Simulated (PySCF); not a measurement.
# triplet HOI at 6 levels

Wanted: a comparison of 6 runs (UHF/STO-3G, U-wB97M-V/def2-TZVPP, U-wB97X/def2-TZVPP, UBHLYP/def2-TZVPP, UPBE0/def2-TZVPP, USCS-MP2/def2-TZVPP) of triplet HOI. 

The calculation is run with PySCF 2.14.0.

1 further run of the same task is left out (set aside as unsound or not needed).

### Step 1. The structure to begin with

HOI has 3 atoms, charge 0, and is taken as a triplet. SMILES of the parent species: `OI`. Geometry: relaxed at PBE0-D4/def2-TZVP. That shape belongs to the parent species and isn't relaxed for this state.

Bond lengths: O1–I2 1.974 Å, O1–H3 0.964 Å. Angles: I2–O1–H3 105.3°.

### Step 2. The energy at UHF/STO-3G (run 1)

The input, input.py:

```python
from pyscf import gto

molecule = gto.M(
    atom='''
O     -0.710972    -0.883712    -0.478857
I      2.356696     0.246023     1.317215
H     -1.645744     0.637688    -0.838339
''',
    verbose=4,
    spin=2,
    basis='sto-3g',
    unit='bohr',
    max_memory=1860,
)

hf = molecule.UHF()
hf.conv_tol = 1e-10
hf.kernel()
if not hf.converged:
    hf = hf.newton().run(hf.mo_coeff, hf.mo_occ)

etot = hf.e_tot
print('Final energy', etot)
```

On the command line:

```sh
$ OMP_NUM_THREADS=1 python input.py
```

What it wrote:

```text
PySCF version 2.14.0

[INPUT] num. atoms = 3
[INPUT] num. electrons = 62
[INPUT] charge = 0
[INPUT] spin (= nelec alpha-beta = 2S) = 2
[INPUT] symmetry False subgroup None
[INPUT] Mole.unit = bohr
[INPUT] Symbol           X                Y                Z      unit          X                Y                Z       unit  Magmom
[INPUT]  1 O     -0.376230180002  -0.467640251417  -0.253400211690 AA   -0.710972000000  -0.883712000000  -0.478857000000 Bohr   0.0
[INPUT]  2 I      1.247109816266   0.130189764962   0.697040159882 AA    2.356696000000   0.246023000000   1.317215000000 Bohr   0.0
[INPUT]  3 H     -0.870890219808   0.337449957277  -0.443629893825 AA   -1.645744000000   0.637688000000  -0.838339000000 Bohr   0.0

[... 27 lines left out ...]
WARN: HOMO -0.277506809121462 >= LUMO -0.524916098227768
[... 58 lines left out ...]
converged SCF energy = -6924.94522822873  <S^2> = 2.0039164  2S+1 = 3.0026098
Final energy -6924.945228228727
```

Run time: 0.95 s. Hardware: 1 thread of Arm Neoverse V1, shared host; peak memory 0.12 GiB.

### Step 3. A single-point energy at U-wB97M-V/def2-TZVPP (core potential) (run 2)

The input, job.py:

```python
from pyscf import gto, dft

mol = gto.M(
    atom='O -0.376230 -0.467640 -0.253400; I 1.247110 0.130190 0.697040; H -0.870890 0.337450 -0.443630',
    max_memory=1860,
    ecp={'I': 'def2-svp'},
    charge=0,
    verbose=3,
    spin=2,
    basis='def2-tzvpp',
)

ks = dft.UKS(mol, xc='wb97m-v')
ks.nlcgrids.level = 1
ks.conv_tol = 1e-10
ks.grids.level = 5
ks.kernel()
if not ks.converged:
    ks = ks.newton().run(ks.mo_coeff, ks.mo_occ)

etot = ks.e_tot
print('E = %.10f Eh' % etot)
```

On the command line:

```sh
$ OMP_NUM_THREADS=1 python job.py
```

What it wrote:

```text
WARN: HOMO -0.745364199446232 >= LUMO -0.823962556499559

converged SCF energy = -373.404930863109  <S^2> = 2.0080229  2S+1 = 3.0053438
E = -373.4049308631 Eh
```

Run time: 87 s. Hardware: 1 thread of Arm Neoverse V1, shared host; peak memory 0.51 GiB.

Runs 3 to 5 aren't shown in full; the table further down has their settings and results.

### Step 4. A single-point energy at USCS-MP2/def2-TZVPP (core potential) (run 6)

The input, job.py:

```python
from pyscf import gto, scf, mp

mol = gto.M(
    atom='''
O       -0.376230      -0.467640      -0.253400
I        1.247110       0.130190       0.697040
H       -0.870890       0.337450      -0.443630
''',
    ecp={'I': 'def2-svp'},
    verbose=3,
    basis='def2-tzvpp',
    spin=2,
    charge=0,
    max_memory=1860,
)

mf = scf.UHF(mol)
mf.conv_tol = 1e-10
mf.kernel()
if not mf.converged:
    mf = mf.newton().run(mf.mo_coeff, mf.mo_occ)

pt = mp.MP2(mf, frozen=5).run()
e_tot = mf.e_tot + 1.2 * pt.e_corr_os + pt.e_corr_ss / 3
print('Final energy', e_tot)
```

On the command line:

```sh
$ OMP_NUM_THREADS=1 python job.py
```

What it wrote:

```text
WARN: HOMO -0.714247823805067 >= LUMO -0.835188392001019

SCF not converged.
SCF energy = -372.004490196662 after 50 cycles  <S^2> = 2.0338458  2S+1 = 3.0224797
converged SCF energy = -372.017840191359  <S^2> = 2.0297666  2S+1 = 3.0197792
E(UMP2) = -372.748486691522  E_corr = -0.730646500163482
E(SCS-UMP2) = -372.680772531519  E_corr = -0.662932340160209
Final energy -372.68077253151887
```

Wall time 14 s (1 thread of Arm Neoverse V1, shared host); peak memory 0.25 GiB.

### Step 5. All runs side by side

| run | level | core potential | integration grid | energy (Eh) | dipole moment (D) of the reference | HOMO energy (eV) | LUMO energy (eV) | wall time |
| --- | --- | --- | --- | --- | --- | --- | --- | --- |
| 1 | UHF/STO-3G | – | – | -6924.945228 | 3.42 | -4.24 | 5.74 | 0.95 s |
| 2 | U-wB97M-V/def2-TZVPP (core potential) | def2-svp | 5 | -373.404931 | 1.36 | -7.19 | -2.80 | 87 s |
| 3 | U-wB97X/def2-TZVPP (core potential) | def2-svp | 5 | -373.473725 | 1.37 | -7.32 | -2.86 | 38 s |
| 4 | UBHLYP/def2-TZVPP (core potential) | def2-svp | 5 | -373.357832 | 1.40 | -6.23 | -3.96 | 25 s |
| 5 | UPBE0/def2-TZVPP (core potential) | def2-svp | 5 | -373.384269 | 1.32 | -5.20 | -4.86 | 22 s |
| 6 | USCS-MP2/def2-TZVPP (core potential) | def2-svp | – | -372.680773 | 1.61 | -8.04 | -1.10 | 14 s |

### Step 6. What came out

| quantity | value |
| --- | --- |
| run 6: total energy | -372.68077 Eh |
| run 6: dipole moment (Hartree–Fock density) | 1.61 D |
| run 6: HOMO energy (Hartree–Fock orbitals) (highest over α and β) | -8.04 eV |
| run 6: LUMO energy (Hartree–Fock orbitals) (lowest over α and β) | -1.10 eV |
| run 6: correlation energy (5 core orbitals frozen) | -662.9 mEh |
| run 6: ⟨S²⟩ of the reference determinant | 2.030 |

**Reading.** Over runs 1, 2, 3, 4, 5 the dipole moment (its size) runs from 1.32 D (UPBE0/def2-TZVPP) to 3.42 D (UHF/STO-3G). The two ends differ in method and basis and core potential. Totals of different functionals can't be ranked against each other. Some runs of one species differ in core potentials or relativity; totals across that change don't compare. In run 1 the basis is minimal, so the values are rough. In run 1 relativity is left out where basis or elements ask for it. All runs together took 3.1 min, the longest 87 s.
